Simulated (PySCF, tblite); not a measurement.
# C₃H₄F₄: bond homolysis

Wanted: bond homolysis for C₃H₄F₄ (`C[C@@H](F)C(F)(F)F`).

Computed with tblite 0.8.0 and PySCF 2.14.0 and routines of our own; the level stands in each step. Atoms count from 0.

## 1. The starting structure

11 atoms, charge 0, multiplicity 1; geometry from: start built from the parent or by distance geometry.

## 2. Optimising the geometry with GFN2-xTB

Job settings and geometry (Å):

```
{"job": {"kind": "relax", "xc": "GFN2-xTB", "basis": "xTB"}, "charge": 0, "multiplicity": 1}
C      1.182900     0.230800    -0.487200
C      0.162200    -0.288500     0.506100
F      0.404400     0.350500     1.711600
C     -1.265300    -0.055700     0.026300
F     -1.404300    -0.746800    -1.145300
F     -2.099900    -0.562800     1.028000
F     -1.412500     1.299300    -0.129300
H      1.719000     1.136200    -0.075800
H      1.863200    -0.541300    -0.851700
H      0.523400     0.573100    -1.346500
H      0.337800    -1.389500     0.712000
```

Command:

```bash
OMP_NUM_THREADS=1 python redox_run.py task.json out
```

One launch serves the whole session: the jobs run in the order shown.

Log:

```text
step      E/eV     max force
  0    -744.96411    2.287
  1    -745.27229    1.397
  2    -745.44441    0.811
  3    -745.47262    0.486
  4    -745.48429    0.302
  5    -745.49190    0.374
  6    -745.49886    0.267
  7    -745.50239    0.170
  8    -745.50467    0.135
  9    -745.50597    0.100
 10    -745.50683    0.085
 11    -745.50757    0.095
 12    -745.50857    0.089
 13    -745.50977    0.101
 14    -745.51077    0.099
 15    -745.51138    0.081
 16    -745.51182    0.059
 17    -745.51224    0.062
 18    -745.51260    0.054
 19    -745.51282    0.037
 20    -745.51295    0.033
 21    -745.51307    0.036
 22    -745.51318    0.029
 23    -745.51324    0.020
 24    -745.51329    0.022
 25    -745.51336    0.031
 26    -745.51348    0.039
 27    -745.51369    0.051
 28    -745.51401    0.052
 29    -745.51448    0.073
 30    -745.51522    0.100
 31    -745.51642    0.172
 32    -745.51824    0.192
 33    -745.52228    0.222
 34    -745.52728    0.220
 35    -745.53063    0.605
 36    -745.52443    0.714
 37    -745.54470    0.245
 38    -745.54997    0.280
 39    -745.55946    0.418
 40    -745.56349    0.285
 41    -745.56873    0.185
 42    -745.57346    0.302
 43    -745.57704    0.139
 44    -745.58003    0.112
 45    -745.58169    0.109
 46    -745.58232    0.076
 47    -745.58303    0.061
 48    -745.58356    0.052
 49    -745.58384    0.044
 50    -745.58412    0.047
 51    -745.58448    0.055
 52    -745.58495    0.054
 53    -745.58537    0.046
 54    -745.58572    0.061
 55    -745.58608    0.056
 56    -745.58656    0.058
 57    -745.58715    0.076
 58    -745.58780    0.066
 59    -745.58861    0.105
 60    -745.58975    0.138
 61    -745.59121    0.150
 62    -745.59277    0.136
 63    -745.59427    0.109
 64    -745.59571    0.086
 65    -745.59697    0.107
 66    -745.59759    0.072
 67    -745.59800    0.044
 68    -745.59823    0.036
 69    -745.59838    0.034
 70    -745.59851    0.027
 71    -745.59858    0.012
 72    -745.59859    0.009
```

Step by step: (not every step is listed)

| step | energy from step 0 (eV) | largest force (eV/Å) |
| --- | --- | --- |
| 0 | 0.0000 | 2.2867 |
| 1 | -0.3082 | 1.3973 |
| 2 | -0.4803 | 0.8115 |
| 3 | -0.5085 | 0.4860 |
| 4 | -0.5202 | 0.3020 |
| 5 | -0.5278 | 0.3741 |
| 6 | -0.5348 | 0.2675 |
| 7 | -0.5383 | 0.1703 |
| 8 | -0.5406 | 0.1350 |
| 13 | -0.5457 | 0.1005 |
| 18 | -0.5485 | 0.0543 |
| 23 | -0.5491 | 0.0198 |
| 28 | -0.5499 | 0.0518 |
| 33 | -0.5582 | 0.2218 |
| 38 | -0.5859 | 0.2798 |
| 43 | -0.6129 | 0.1385 |
| 48 | -0.6195 | 0.0521 |
| 53 | -0.6213 | 0.0458 |
| 58 | -0.6237 | 0.0662 |
| 63 | -0.6302 | 0.1095 |
| 67 | -0.6339 | 0.0441 |
| 68 | -0.6341 | 0.0356 |
| 69 | -0.6343 | 0.0344 |
| 70 | -0.6344 | 0.0270 |
| 71 | -0.6345 | 0.0124 |
| 72 | -0.6345 | 0.0093 |

Close pairs (by a distance rule), those that changed most:

```csv
bond,before (Å),after (Å),change (Å)
C3–F5,1.399,1.334,-0.064
C0–H9,1.136,1.086,-0.050
C0–H7,1.130,1.088,-0.042
C3–F6,1.372,1.334,-0.038
C1–H10,1.134,1.098,-0.036
C3–F4,1.367,1.343,-0.024
C1–F2,1.386,1.372,-0.014
C1–C3,1.524,1.536,+0.012
```

The end geometry stands in the next job.

## 3. Harmonic vibrations with GFN2-xTB

Job settings and geometry (Å):

```
{"job": {"kind": "ir", "xc": "GFN2-xTB", "basis": "xTB"}, "charge": 0, "multiplicity": 1}
C      1.175677     0.225629    -0.548532
C      0.207378    -0.386351     0.448045
F      0.504072     0.029135     1.721074
C     -1.238956     0.032201     0.144532
F     -1.606381    -0.423557    -1.064082
F     -2.109544    -0.463864     1.025931
F     -1.401381     1.356138     0.125540
H      1.106103     1.310601    -0.512985
H      2.189217    -0.071430    -0.293899
H      0.939305    -0.119372    -1.550979
H      0.245358    -1.483789     0.453427
```

Log:

```text
mode    cm-1     km/mol
  1      56.4      2.57
  2     180.8      3.75
  3     191.6      0.86
  4     223.3      1.69
  5     315.1      2.23
  6     378.5      4.96
  7     440.0     17.07
  8     497.3     26.84
  9     523.0      4.88
 10     612.9     31.51
 11     777.3      2.60
 12     928.2     19.26
 13    1009.1     98.47
 14    1075.7    261.99
 15    1093.5    252.58
 16    1115.6     79.24
 17    1125.5     36.24
 18    1188.1    133.59
 19    1272.8      9.64
 20    1278.2     13.26
 21    1398.9     17.00
 22    1458.6     10.20
 23    1473.2     10.17
 24    2927.3     14.83
 25    3051.6      3.93
 26    3060.8      3.85
 27    3062.9      6.06
ZPE 183.724  H(298)-E 205.279  G(298)-E 101.357 kJ/mol  S 348.56 J/(mol K)
```

Which atoms move in the most intense modes:

```
cm⁻¹  km/mol                                atoms
 497    26.8   F6 23 %, F5 17 %, F4 12 %, F2 12 %
 613    31.5   F4 27 %, C1 23 %, F5 15 %, C3 11 %
1009    98.5  H8 26 %, H10 23 %, C3 13 %, F6 11 %
1076   262.0                     C3 70 %, F4 21 %
1094   252.6   C3 47 %, F5 18 %, C1 15 %, C0 11 %
1116    79.2  C1 35 %, H10 15 %, F2 14 %, H9 13 %
1126    36.2   C1 31 %, H7 22 %, C3 18 %, C0 18 %
1188   133.6                    C3 56 %, H10 19 %
```

## 4. Optimising the geometry at PBE0-D3(BJ)/def2-SVP

Settings changed since step 3:

```diff
@@ -1,2 +1,2 @@
-{"job": {"kind": "ir", "xc": "GFN2-xTB", "basis": "xTB"}, "charge": 0, "multiplicity": 1}
+{"job": {"xc": "PBE0", "basis": "def2-SVP", "d3": "d3bj", "grid": 1, "kind": "geom"}, "charge": 0, "multiplicity": 1}
 C      1.175677     0.225629    -0.548532
```

Log:

```text
step   0  E = -515.21068973  max force = 0.010559
step   1  E = -515.20812794  max force = 0.013368
step   2  E = -515.21037062  max force = 0.010526
step   3  E = -515.21159774  max force = 0.003131
step   4  E = -515.21168194  max force = 0.001026
step   5  E = -515.21168941  max force = 0.000269
optimisation converged
```

It took 25 s on 1 thread of Arm Neoverse V2, shared host.

Along the way: (the energy doesn't fall at every step)

| step | energy from step 0 (eV) | largest force component (eV/Å) |
| --- | --- | --- |
| 0 | 0.0000 | 0.5430 |
| 1 | 0.0697 | 0.6874 |
| 2 | 0.0087 | 0.5413 |
| 3 | -0.0247 | 0.1610 |
| 4 | -0.0270 | 0.0528 |
| 5 | -0.0272 | 0.0138 |

Close pairs (by a distance rule), those that changed most:

```
  bond  before (Å)  after (Å)  change (Å)
 C1–C3       1.536      1.523      -0.013
 C0–H9       1.086      1.099      +0.012
 C0–H8       1.086      1.098      +0.012
 C0–C1       1.518      1.507      -0.011
 C0–H7       1.088      1.099      +0.011
C1–H10       1.098      1.104      +0.006
 C3–F4       1.343      1.337      -0.006
 C3–F5       1.334      1.329      -0.005
```

The end geometry stands in the next job.

```
                         at the end point                value
  point group (found at 0.08 Å tolerance)                   C1
rotational constants (GHz, main isotopes)  3.555, 2.405, 1.972
                        dipole moment (D)                 2.23
```

## 5. Single point (C3H4F4): M06-2X/def2-TZVP

Geometry: PBE0-D3(BJ)/def2-SVP.

Job settings and geometry (Å):

```
{"job": {"kind": "sp", "xc": "M06-2X", "basis": "def2-TZVP", "grid": 3}, "charge": 0, "multiplicity": 1}
C      1.231035    -0.407451     0.190905
C     -0.254188    -0.332659     0.434448
F     -0.505059     0.135644     1.696975
C     -0.969079     0.592565    -0.541709
F     -0.834810     0.125340    -1.787603
F     -2.267577     0.669598    -0.268133
F     -0.469331     1.826723    -0.509897
H      1.680083     0.590254     0.294961
H      1.690007    -1.082055     0.925884
H      1.439916    -0.787863    -0.818377
H     -0.729821    -1.323341     0.329772
```

Log:

```text
coarse grid: 46632 points
cycle   1  E = -515.9783549456  dE =  1.189e+00  |g| = 9.882e-01  |ddm| = 2.522e+00
cycle   2  E = -515.9266959611  dE =  5.166e-02  |g| = 1.228e+00  |ddm| = 1.104e+00
cycle   3  E = -516.1481911841  dE = -2.215e-01  |g| = 5.975e-02  |ddm| = 5.407e-01
cycle   4  E = -516.1486776282  dE = -4.864e-04  |g| = 3.194e-02  |ddm| = 4.859e-02
cycle   5  E = -516.1488479355  dE = -1.703e-04  |g| = 9.126e-03  |ddm| = 2.479e-02
cycle   6  E = -516.1488609825  dE = -1.305e-05  |g| = 2.341e-03  |ddm| = 5.494e-03
cycle   7  E = -516.1488618326  dE = -8.501e-07  |g| = 5.487e-04  |ddm| = 1.799e-03
final grid: 138640 points
cycle   8  E = -516.1497394507  dE = -1.100e-05  |g| = 1.981e-03  |ddm| = 1.327e-02
cycle   9  E = -516.1497398246  dE = -3.739e-07  |g| = 1.458e-03  |ddm| = 2.475e-03
cycle  10  E = -516.1497400866  dE = -2.619e-07  |g| = 2.480e-04  |ddm| = 7.883e-04
cycle  11  E = -516.1497400957  dE = -9.118e-09  |g| = 1.298e-04  |ddm| = 2.130e-04
cycle  12  E = -516.1497400990  dE = -3.289e-09  |g| = 1.460e-05  |ddm| = 1.036e-04
converged SCF energy = -516.1497400990
```

Wall time 21 s (1 thread of Arm Neoverse V2, shared host).

## 6. Relaxing the molecule with GFN2-xTB

This step treats C₂HF₄ radical, labelled `F[CH]C(F)(F)F` (the label fixes atoms and charge, not where charge and spin sit).

Job settings and geometry (Å):

```
{"job": {"kind": "relax", "xc": "GFN2-xTB", "basis": "xTB"}, "charge": 0, "multiplicity": 2}
C     -0.237900    -0.338800     0.429200
F     -0.515800     0.144300     1.674000
C     -0.951600     0.585000    -0.538500
F     -0.837300     0.140000    -1.808200
F     -2.270800     0.665800    -0.256800
F     -0.480300     1.825000    -0.518700
H     -0.729400    -1.317500     0.318800
```

Log:

```text
step      E/eV     max force
  0    -642.71281    2.679
  1    -642.82930    1.571
  2    -642.91390    0.673
  3    -642.94314    0.560
  4    -642.96895    0.687
  5    -642.99143    0.656
  6    -643.01625    0.485
  7    -643.03697    0.419
  8    -643.05111    0.331
  9    -643.05891    0.283
 10    -643.06475    0.247
 11    -643.06923    0.157
 12    -643.07175    0.139
 13    -643.07297    0.109
 14    -643.07400    0.102
 15    -643.07490    0.092
 16    -643.07533    0.049
 17    -643.07547    0.027
 18    -643.07556    0.026
 19    -643.07563    0.022
 20    -643.07567    0.019
 21    -643.07568    0.008
```

Relaxation path:

```
step  energy from step 0 (eV)  largest force (eV/Å)
   0                   0.0000                2.6789
   1                  -0.1165                1.5709
   2                  -0.2011                0.6728
   3                  -0.2303                0.5597
   4                  -0.2561                0.6870
   5                  -0.2786                0.6559
   6                  -0.3034                0.4846
   7                  -0.3242                0.4192
   8                  -0.3383                0.3308
   9                  -0.3461                0.2831
  10                  -0.3519                0.2469
  11                  -0.3564                0.1574
  12                  -0.3589                0.1395
  13                  -0.3602                0.1095
  14                  -0.3612                0.1022
  15                  -0.3621                0.0925
  16                  -0.3625                0.0490
  17                  -0.3627                0.0270
  18                  -0.3628                0.0256
  19                  -0.3628                0.0221
  20                  -0.3629                0.0191
  21                  -0.3629                0.0079
```

Distances of close pairs at the start and the end, largest changes first:

```csv
bond,before (Å),after (Å),change (Å)
C0–F1,1.364,1.323,-0.041
C0–C2,1.516,1.484,-0.033
C0–H6,1.101,1.074,-0.026
C2–F3,1.350,1.339,-0.011
C2–F5,1.327,1.336,+0.009
C2–F4,1.351,1.356,+0.004
```

The next job starts from the end point, and lists it.

## 7. Harmonic vibrations with GFN2-xTB

Job settings and geometry (Å):

```
{"job": {"kind": "ir", "xc": "GFN2-xTB", "basis": "xTB"}, "charge": 0, "multiplicity": 2}
C     -0.522348    -0.341236     0.482822
F     -0.315733     0.102947     1.711703
C     -1.032453     0.605095    -0.539613
F     -0.824278     0.109938    -1.766285
F     -2.367116     0.823468    -0.446942
F     -0.457073     1.809131    -0.481107
H     -0.504197    -1.405663     0.339118
```

Log:

```text
mode    cm-1     km/mol
  1      29.9      7.41
  2     175.2      8.77
  3     216.4     18.05
  4     375.6      0.59
  5     390.5      6.34
  6     492.6     18.24
  7     502.1     21.01
  8     604.0     48.21
  9     824.8     34.33
 10     961.4    325.74
 11    1064.9    195.21
 12    1136.2    198.62
 13    1149.3    130.98
 14    1349.3     24.65
 15    3140.9      2.37
ZPE 74.246  H(298)-E 93.274  G(298)-E -6.998 kJ/mol  S 336.31 J/(mol K)
```

The strongest bands and the atoms that carry them (share of the mass-weighted mode):

```csv
cm⁻¹,km/mol,atoms
502,21.0,"F4 28 %, F5 22 %, F3 20 %, C0 18 %"
604,48.2,"F3 36 %, C0 20 %, F4 14 %, C2 13 %"
825,34.3,"C0 32 %, F5 28 %, F4 23 %"
961,325.7,"C2 71 %, F4 16 %"
1065,195.2,"C2 60 %, F3 17 %, H6 14 %"
1136,198.6,"C2 61 %, C0 17 %"
1149,131.0,"H6 66 %, C2 15 %, F1 12 %"
1349,24.6,"C0 64 %, F1 17 %, C2 12 %"
```

## 8. Optimising the geometry at PBE0-D3(BJ)/def2-SVP

This step treats C₂HF₄ radical, labelled `F[CH]C(F)(F)F` (the label fixes atoms and charge, not where charge and spin sit).

Settings changed since step 7:

```diff
@@ -1,2 +1,2 @@
-{"job": {"kind": "ir", "xc": "GFN2-xTB", "basis": "xTB"}, "charge": 0, "multiplicity": 2}
+{"job": {"xc": "PBE0", "basis": "def2-SVP", "d3": "d3bj", "grid": 1, "kind": "geom"}, "charge": 0, "multiplicity": 2}
 C     -0.522348    -0.341236     0.482822
```

Log:

```text
step   0  E = -475.29450098  max force = 0.013808
step   1  E = -475.29470837  max force = 0.020917
step   2  E = -475.29527197  max force = 0.011866
step   3  E = -475.29527367  max force = 0.010760
step   4  E = -475.29583730  max force = 0.002405
step   5  E = -475.29586924  max force = 0.001224
step   6  E = -475.29589172  max force = 0.000786
step   7  E = -475.29593664  max force = 0.002797
step   8  E = -475.29597705  max force = 0.003090
step   9  E = -475.29600056  max force = 0.001647
step  10  E = -475.29601242  max force = 0.000472
step  11  E = -475.29601360  max force = 0.000473
step  12  E = -475.29601324  max force = 0.000155
optimisation converged
```

Run time: 39 s. Hardware: 1 thread of Arm Neoverse V2, shared host.

The steps of the relaxation:

| step | energy from step 0 (eV) | largest force component (eV/Å) |
| --- | --- | --- |
| 0 | 0.0000 | 0.7100 |
| 1 | -0.0056 | 1.0756 |
| 2 | -0.0210 | 0.6102 |
| 3 | -0.0210 | 0.5533 |
| 4 | -0.0364 | 0.1237 |
| 5 | -0.0372 | 0.0629 |
| 6 | -0.0378 | 0.0404 |
| 7 | -0.0391 | 0.1438 |
| 8 | -0.0402 | 0.1589 |
| 9 | -0.0408 | 0.0847 |
| 10 | -0.0411 | 0.0243 |
| 11 | -0.0412 | 0.0243 |
| 12 | -0.0412 | 0.0080 |

Close pairs (by a distance rule), those that changed most:

```
 bond  before (Å)  after (Å)  change (Å)
C0–H6       1.074      1.093      +0.018
C2–F4       1.356      1.340      -0.015
C2–F3       1.339      1.332      -0.007
C0–F1       1.323      1.316      -0.007
C0–C2       1.484      1.488      +0.004
C2–F5       1.336      1.332      -0.004
```

The end geometry stands in the next job.

```csv
at the end point,value
point group (found at 0.08 Å tolerance),C1
"rotational constants (GHz, main isotopes)","5.529, 2.830, 2.772"
dipole moment (D),1.66
⟨S²⟩,0.754
```

(Continued in part 2 of 4.)
